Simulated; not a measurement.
# YbSe4: from a guess to a relaxed structure, part 3 of 3

The task: take a trial cell of YbSe4 to zero force and stress.

DFT PBE, scalar-relativistic, plane waves, PAW. The steps go on from the part before.

**4. Full relaxation**

The end of the coarse run is made exact in the group found at a tolerance of 0.06 Å and reduced to its primitive cell. The moments had died out, so spin is switched off.

input.yaml reads:

```yaml
crystal:
  lattice:
    - [0.0, 5.2340871565, 5.2340871565]
    - [5.2340871565, 0.0, 5.2340871565]
    - [5.2340871565, 5.2340871565, 0.0]
  atoms:
    - { symbol: Yb, position: [0.0, 0.0, 0.0] }
    - { symbol: Yb, position: [0.5, 0.5, 0.5] }
    - { symbol: Se, position: [0.6530683415, 0.6530683415, 0.6530683415] }
    - { symbol: Se, position: [0.6530683415, 0.6530683415, 0.0407949755] }
    - { symbol: Se, position: [0.6530683415, 0.0407949755, 0.6530683415] }
    - { symbol: Se, position: [0.0407949755, 0.6530683415, 0.6530683415] }
    - { symbol: Se, position: [0.3469316585, 0.3469316585, 0.9592050245] }
    - { symbol: Se, position: [0.3469316585, 0.3469316585, 0.3469316585] }
    - { symbol: Se, position: [0.3469316585, 0.9592050245, 0.3469316585] }
    - { symbol: Se, position: [0.9592050245, 0.3469316585, 0.3469316585] }
basis:
  ecutwfc: 420
kpoints:
  mp_grid: { grid: [6, 6, 6] }
hamiltonian:
  xc: pbe
scf:
  occupations: { method: gaussian, width: 0.1 }
output:
  forces: true
  stress: true
  eigenvalues: true
  write_density: true
  write_potential: true
  elf: true
  volumetric_format: npy
relax:
  adjacent_minimum: "off"
  f_tol: 0.01
  max_steps: 80
  cell: { stress_tol: 0.05 }
```

The run is started by

```sh
$ dft run input.yaml --threads 1 --pin off --max-ram 2560MiB --backend cpu --events-out ev --progress --plain --runs-dir out
```

What it wrote:

```text
Warning: RAYON_NUM_THREADS=1 ignored (pool sized by the plan → 1); use --threads N
Engine: dft, x86_64-unknown-linux-gnu
Pseudopotentials: kind: paw
Pseudopotential: Yb, paw, valence charge 24, recommended cutoff 420 eV (normal), Yb.paw
Pseudopotential: Se, paw, valence charge 16, recommended cutoff 420 eV (normal), Se.paw
Functional definition: PBE
  parameter kappa = 0.804
  parameter beta = 0.06672455060314922
  exchange = pbe_x(kappa = kappa, mu = beta*pi^2/3)
  correlation = pbe_c(beta = beta)
Crystal: 10 atoms, lattice volume = 286.783 Å³
Basis set: ecut = 420 eV, 5601 PW (Γ), exchange–correlation on 100×100×100 points (8 copies of the dense FFT grid, shifted against one another)
Bands: 106, of which v1, the nominal top of the filled ones, is band 88 counted from 1 (87 counted from 0)
Symmetry: 48 space group operations
Space group: Fm-3m (ITA 225), of the structure as read, at distance tolerance 6.6e-5 Å
k-points: 16 of 216
Non-local potential: Yb, projectors of the file, l = 0: 3, l = 1: 2, l = 2: 2, l = 3: 3
Non-local potential: Se, projectors of the file, l = 0: 2, l = 1: 2, l = 2: 3, l = 3: 1
PAW form: soft (Blöchl's): semilocal exchange-correlation on the pseudo side does not see the compensation charge
PAW one-centre angular grid: Yb, 590 points (default); XC on 64 Gauss nodes
PAW one-centre angular grid: Se, 590 points (default); XC on 64 Gauss nodes
Initial density: superposition of atomic densities (neutral atoms: chi_scale 0, normalization atom), corrected by the library's trained network
Initial wavefunctions: pseudopotential atomic-orbital guess
Functional: x = pbe(κ = 0.804, μ = 0.2195149727645171), c = pbe(β = 0.06672455060314922)
SCF iter   1: F=—  HF=-71342.140575 eV  |F-HF|=—  |Δ(HF+E_count)|=         —  Δρ=3.68e-3  dr2=6.75e-2  ethr=1.77e-3  ⟨swp⟩=6.3  Hψ=5765  notcnv=0  defer=8
preconditioner: auto → LDOS  [metal: Δε(μ)=0.091 eV  Ē_g=6.658 eV  σ=0.100 eV  W_gap=0.46  n_scr=64 (ndim 8)  ℏωp=19.6 eV  f_vac=0.147  D(μ)=5.55/eV (n_scr^D=26)  β→1.0]
SCF iter   2: F=—  HF=-71342.153163 eV  |F-HF|=—  |Δ(HF+E_count)|=   1.26e-2  Δρ=9.40e-3  dr2=2.86e-1  ethr=3.84e-5  ⟨swp⟩=2.9  Hψ=4293  notcnv=0  defer=44
SCF iter   3: F=—  HF=-71342.117595 eV  |F-HF|=—  |Δ(HF+E_count)|=   3.56e-2  Δρ=8.40e-4  dr2=3.45e-3  ethr=3.84e-5  ⟨swp⟩=3.0  Hψ=3047  notcnv=0  defer=44
SCF iter   4: F=—  HF=-71342.117694 eV  |F-HF|=—  |Δ(HF+E_count)|=   9.92e-5  Δρ=1.15e-3  dr2=2.95e-3  ethr=1.96e-6  ⟨swp⟩=2.1  Hψ=3373  notcnv=0  defer=25
SCF iter   5: F=—  HF=-71342.118409 eV  |F-HF|=—  |Δ(HF+E_count)|=   7.15e-4  Δρ=2.91e-3  dr2=2.46e-2  ethr=1.68e-6  ⟨swp⟩=2.9  Hψ=3036  notcnv=0  defer=25  recentre
SCF iter   6: F=—  HF=-71342.116979 eV  |F-HF|=—  |Δ(HF+E_count)|=   1.43e-3  Δρ=4.91e-4  dr2=8.64e-4  ethr=1.68e-6  ⟨swp⟩=2.0  Hψ=2902  notcnv=0  defer=25
SCF iter   7: F=—  HF=-71342.116932 eV  |F-HF|=—  |Δ(HF+E_count)|=   4.66e-5  Δρ=5.66e-4  dr2=1.04e-3  ethr=4.91e-7  ⟨swp⟩=2.0  Hψ=1639  notcnv=0  defer=25
SCF iter   8: F=—  HF=-71342.116862 eV  |F-HF|=—  |Δ(HF+E_count)|=   7.01e-5  Δρ=1.12e-4  dr2=3.95e-5  ethr=4.91e-7  ⟨swp⟩=1.1  Hψ=1528  notcnv=0  defer=25
SCF iter   9: F=—  HF=-71342.116802 eV  |F-HF|=—  |Δ(HF+E_count)|=   6.04e-5  Δρ=1.75e-5  dr2=9.72e-7  ethr=2.24e-8  ⟨swp⟩=2.0  Hψ=2932  notcnv=0  defer=25
SCF iter  10: F=—  HF=-71342.116801 eV  |F-HF|=—  |Δ(HF+E_count)|=   1.91e-7  Δρ=1.42e-5  dr2=6.05e-7  ethr=5.53e-10  ⟨swp⟩=2.0  Hψ=2007  notcnv=0  defer=25
SCF iter  11: F=—  HF=-71342.116801 eV  |F-HF|=—  |Δ(HF+E_count)|=   5.24e-9  Δρ=1.88e-5  dr2=9.74e-7  ethr=3.44e-10  ⟨swp⟩=2.0  Hψ=2936  notcnv=0  defer=25
SCF iter  12: F=—  HF=-71342.116801 eV  |F-HF|=—  |Δ(HF+E_count)|=   5.28e-8  Δρ=7.00e-6  dr2=1.48e-7  ethr=3.44e-10  ⟨swp⟩=1.0  Hψ=1526  notcnv=0  defer=25
SCF iter  13: F=-71342.116801 eV  HF=-71342.116801 eV  |F-HF|=6.29e-8  |Δ(HF+E_count)|=   5.50e-9  Δρ=3.64e-6  dr2=4.61e-8  ethr=5.68e-11  ⟨swp⟩=13.7  Hψ=13615  notcnv=0
SCF 1 converged in 13 iterations: F = -71342.116801 eV  dr2 = 4.61e-8
relax step   1: F+E_penalty+E_count = -71342.11680121 eV  Δ(F+E_penalty+E_count) = +0.000e0 eV  max|allowed force component| = 7.013e-3 eV/Å  Δτ_max = 0.0000 Å  P = -0.193 GPa  Ω = 286.783 Å³  (13 SCF iters, dr2 threshold 1.00e-7 eV, accepted)
[... 14 lines left out ...]
relax step   2: F+E_penalty+E_count = -71342.11783829 eV  Δ(F+E_penalty+E_count) = -1.037e-3 eV  max|allowed force component| = 6.257e-5 eV/Å  Δτ_max = 0.0010 Å  P = +0.026 GPa  Ω = 285.281 Å³  energy of the carried Pulay correction = +2.046e-4 eV  (8 SCF iters, dr2 threshold 9.28e-8 eV, accepted)
[... 11 lines left out ...]
relax step   3: F+E_penalty+E_count = -71342.11762994 eV  Δ(F+E_penalty+E_count) = +2.083e-4 eV  max|allowed force component| = 4.510e-5 eV/Å  Δτ_max = 0.0000 Å  P = +0.026 GPa  Ω = 285.281 Å³  stress off target by 2.62e-2 GPa  SCF on the basis re-selected at this cell (its energy is not comparable with the rows above)  (7 SCF iters)
basis re-selected at this cell: Δ(F+E_penalty+E_count) = +2.083e-4 eV, ΔP = -0.000 GPa vs the last step (what re-selecting the basis moved, of the pressure what is left beyond the Pulay correction that the steps carried, after the strain that the cell walked since its last selection, with what the two solves' SCF thresholds leave and, on support functions, any second-order correction that the steps lacked; it is no measure of the basis error at this ecutwfc). This SCF's stress stands 2.62e-2 GPa from its target on what of the cell is left free (relax.cell.stress_tol is 5.00e-2 GPa) and its largest allowed force component is 4.51e-5 eV/Å (relax.f_tol is 1.00e-2 eV/Å): within both
SCF converged after 7 iterations
Free energy (F): -71342.117630 eV
Harris-Foulkes:  -71342.117630 eV  (|F-HF|=4.37e-11)
Internal energy: -71342.090239 eV  (E = F + TS)
E sigma→0 (E₀):  -71342.103935 eV
Entropy (-TS):   -0.027391 eV (-2.739 meV/atom)
Fermi energy:    8.237902 eV
--- Per-component energies (eV) ---
  E_band       = -3215.514459
  E_kinetic    = 1645.113185
  E_local      = -34203.021521  (includes V_loc(G=0)·N_el)
  E_nonlocal   = -3657.055096
  E_hartree    = 16104.154247
  E_xc         = -1154.783330
  E_vxc        = -1184.705975  (∫ρ·V_xc dr)
  E_paw        = -30002.587247  (= ΣΔE_a)
  E_vpaw       = 1975.851599  (= ΣTr[D̂ρ^β])
  E_aug_tail   = -0.004832  (compensation charges beyond the density's cutoff)
  E_ewald      = -20073.905645
  E_smearing   = -0.027391  (= −TS)
  E_closure    = 0.000000  (closes the sum)
  Σ components = -71342.117630   (vs F -71342.117630, Δ=0.00e0)
--- Forces (eV/Å), atoms counted from 1 ---
  atom   1  Yb    -0.00000000     0.00000000     0.00000000
  atom   2  Yb     0.00000000     0.00000000    -0.00000000
  atom   3  Se     0.00004510     0.00004510     0.00004510
  atom   4  Se    -0.00004510    -0.00004510     0.00004510
  atom   5  Se    -0.00004510     0.00004510    -0.00004510
  atom   6  Se     0.00004510    -0.00004510    -0.00004510
  atom   7  Se     0.00004510     0.00004510    -0.00004510
  atom   8  Se    -0.00004510    -0.00004510    -0.00004510
  atom   9  Se     0.00004510    -0.00004510     0.00004510
  atom  10  Se    -0.00004510     0.00004510     0.00004510
  max |Σ_I F_I| component: 1.03e-17 eV/Å
--- Stress (GPa, compression-positive) ---
        0.026187      -0.000000      -0.000000
       -0.000000       0.026187       0.000000
       -0.000000       0.000000       0.026187
  P = ⅓ Tr σ = 0.0262 GPa (0.262 kbar)
--- Band table (eV; the first three rows and the last of 16) ---
  k-point 0: bands = ["-44.2196", "-43.0865", "-39.8184", "-39.8179", "-39.8109", "-39.8109", "-39.8109", "-39.8101", "-39.8101", "-39.8101", "-39.8015", "-39.8015", "-39.7984", "-39.7984", "-39.7982", "-39.7982", "-39.7982", "-39.7974", "-39.7974", "-39.7974", "-39.7913", "-39.7913", "-39.7913", "-39.7881", "-39.7881", "-39.7881", "-39.7682", "-39.7682", "-39.7680", "-39.7680", "-39.7680", "-39.7679", "-39.7679", "-39.7679", "-39.7656", "-39.7656", "-39.7656", "-39.7656", "-39.7656", "-39.7645", "-39.7645", "-39.7645", "-16.7041", "-16.7041", "-16.7041", "-15.4447", "-15.4447", "-15.4447", "-6.5844", "-5.4626", "-4.1244", "-4.1244", "-4.1244", "-4.0220", "-4.0220", "-4.0220", "1.6625", "3.7978", "3.7978", "4.0946", "4.0946", "4.0946", "4.8799", "5.3254", "5.3254", "5.3254", "6.6107", "6.6107", "6.6107", "6.9636", "6.9636", "6.9636", "7.4525", "7.4525", "7.4525", "7.5146", "7.5146", "7.6245", "7.6245", "7.6245", "7.6362", "7.6370", "7.6370", "7.6370", "7.6501", "7.6923", "7.6923", "7.6923", "7.9288", "8.7864", "8.7864", "8.7864", "9.2961", "9.2961", "9.2961", "11.1161", "11.1161", "11.3769", "11.3769", "11.3769", "11.7700", "11.7700", "12.9153", "12.9153", "12.9153", "13.0724"]
[... 3 lines left out ...]
--- Relaxed structure (2 steps of the walk, 2 accepted, 1 SCFs on fresh bases) ---
  F+E_penalty+E_count = -71342.11762994 eV   max|allowed force component| = 4.510e-5 eV/Å   (the final SCF, on the basis selected at the relaxed cell)
  cell:  # Å, volume = 285.2814 Å³
    - [-4.1399897767276664e-35, 5.224938249669195, 5.224938249669195]
    - [5.224938249669195, -7.961518801399359e-35, 5.224938249669195]
    - [5.224938249669195, 5.224938249669195, -5.73229353700754e-35]
  atoms:
    - { symbol: Yb, position: [-4.142851045722767e-21, 2.0714255228613845e-21, 2.0714255228613845e-21] }
    - { symbol: Yb, position: [0.5, 0.5, 0.5] }
    - { symbol: Se, position: [0.6531230062728505, 0.6531230062728505, 0.6531230062728505] }
    - { symbol: Se, position: [0.6531230062728505, 0.6531230062728505, 0.04063098118144848] }
    - { symbol: Se, position: [0.6531230062728505, 0.04063098118144848, 0.6531230062728506] }
    - { symbol: Se, position: [0.04063098118144848, 0.6531230062728505, 0.6531230062728506] }
    - { symbol: Se, position: [0.3468769937271495, 0.3468769937271495, 0.9593690188185515] }
    - { symbol: Se, position: [0.3468769937271495, 0.3468769937271495, 0.3468769937271495] }
    - { symbol: Se, position: [0.3468769937271495, 0.9593690188185515, 0.34687699372714953] }
    - { symbol: Se, position: [0.9593690188185515, 0.3468769937271495, 0.34687699372714953] }
```

Wall time 2.1 min (1 thread of Intel Xeon 6975P-C (Granite Rapids), shared host); peak memory 0.79 GiB.

Relaxation path:

| step | energy from step 1 (eV/cell) | largest force component (eV/Å) | pressure (GPa) | volume (Å³) |
| --- | --- | --- | --- | --- |
| 1 | 0.0000 | 0.0070 | -0.19 | 286.78 |
| 2 | -0.0010 | 0.0001 | 0.03 | 285.28 |
| 3 | -0.0008 | 0.0000 | 0.03 | 285.28 |

Step 1 is the start. Step 3 repeats the geometry before it on a plane-wave basis chosen anew for that cell, so its energy need not be comparable with the rows above.

Lengths and angles in the start's conventional setting:

|  | before | after | change |
| --- | --- | --- | --- |
| a (Å) | 10.468 | 10.450 | -0.2 % |
| b (Å) | 10.468 | 10.450 | -0.2 % |
| c (Å) | 10.468 | 10.450 | -0.2 % |
| volume (Å³/atom) | 28.68 | 28.53 | -0.5 % |
| shortest distance (Å) | 2.775 | 2.771 | -0.1 % |
| space group (0.01 Å) | Fm-3m | Fm-3m | same |

The run keeps the 48 symmetry operations of the start, so it could not have lowered the symmetry.

The maps below are laid out on this run's own conventional cell (a, b, c = 10.450, 10.450, 10.450 Å).

Density in a lattice plane of the grid's cell (edges 10.45 and 10.45 Å, at 0.153 of the third edge), which holds Se.

Ten even steps from '0' (0.02 e/Å³) to '9' (32.26 e/Å³):
```
000000000000000000000000
000000001000000010000000
000000019600000691000000
000000001100000110000000
000000000000000000000000
000110000000000000001100
000691000000000000019600
000010000000000000001000
000000000000000000000000
000000000000000000000000
000000000000000000000000
000010000000000000001000
000691000000000000019600
000110000000000000001100
000000000000000000000000
000000001100000110000000
000000019600000691000000
000000001000000010000000
000000000000000000000000
000000000000000000000000
```
Columns run along the first of these edges and rows up along the second, over one cell in 24 and 20 even steps from the bottom left corner. Atoms in the plane (fractional): Se at (0.15, 0.65), Se at (0.65, 0.15), Se at (0.35, 0.85), Se at (0.85, 0.35), Se at (0.15, 0.35), Se at (0.65, 0.85), Se at (0.35, 0.15), Se at (0.85, 0.65).

ELF in the same plane.

Ten even steps from '0' (0.03) to '9' (0.79):
```
000001578862126887510000
000004998896269889940000
000004982497379428940000
002322797896269879722320
038996469983038996469983
269879722320002322797896
379428940000000004982497
269889940000000004998896
126887510000000001578862
002321000000000000012320
126887510000000001578862
269889940000000004998896
379428940000000004982497
269879722320002322797896
038996469983038996469983
002322797896269879722320
000004982497379428940000
000004998896269889940000
000001578862126887510000
000000012320002321000000
```
Columns run along the first of these edges and rows up along the second, over one cell in 24 and 20 even steps from the bottom left corner. Atoms in the plane (fractional): Se at (0.15, 0.65), Se at (0.65, 0.15), Se at (0.35, 0.85), Se at (0.85, 0.35), Se at (0.15, 0.35), Se at (0.65, 0.85), Se at (0.35, 0.15), Se at (0.85, 0.65).

Both are smooth fields of the valence electrons: close to the nuclei they are not physical.

Maxima of ELF outside the ion cores: 0.80 beside Se, off the lines to its neighbours, 0.9 Å from Se; 0.80 in the shell around Se, 0.8 Å from Se.

**5. Outcome**

This closing draws on all 3 parts. Changes of volume or cell count from the first structure of part 1.

```
                              quantity                                                                         value
symmetry at the end (tolerance 0.05 Å)                                                   space group Fm-3m (No. 225)
                     conventional cell  a = 10.450 Å, b = 10.450 Å, c = 10.450 Å, α = 90.00°, β = 90.00°, γ = 90.00°
                                volume                                                                 28.53 Å³/atom
              energy over the elements                                                                 +0.06 eV/atom
                       gap on the mesh                                                                  none (metal)
```

**Reading.** The space group Fm-3m (No. 225) is kept, and the volume per atom grows by 8.0 % from the first guess. With a positive formation energy it can't be a ground state. No finished test with a distortion of lower symmetry is shown, so the end may be a saddle point. Spin-orbit coupling is left out for Yb. Where the f shell of Ce or Yb is open, it has no Hubbard U here, which places its levels poorly. Other magnetic orders were not searched.
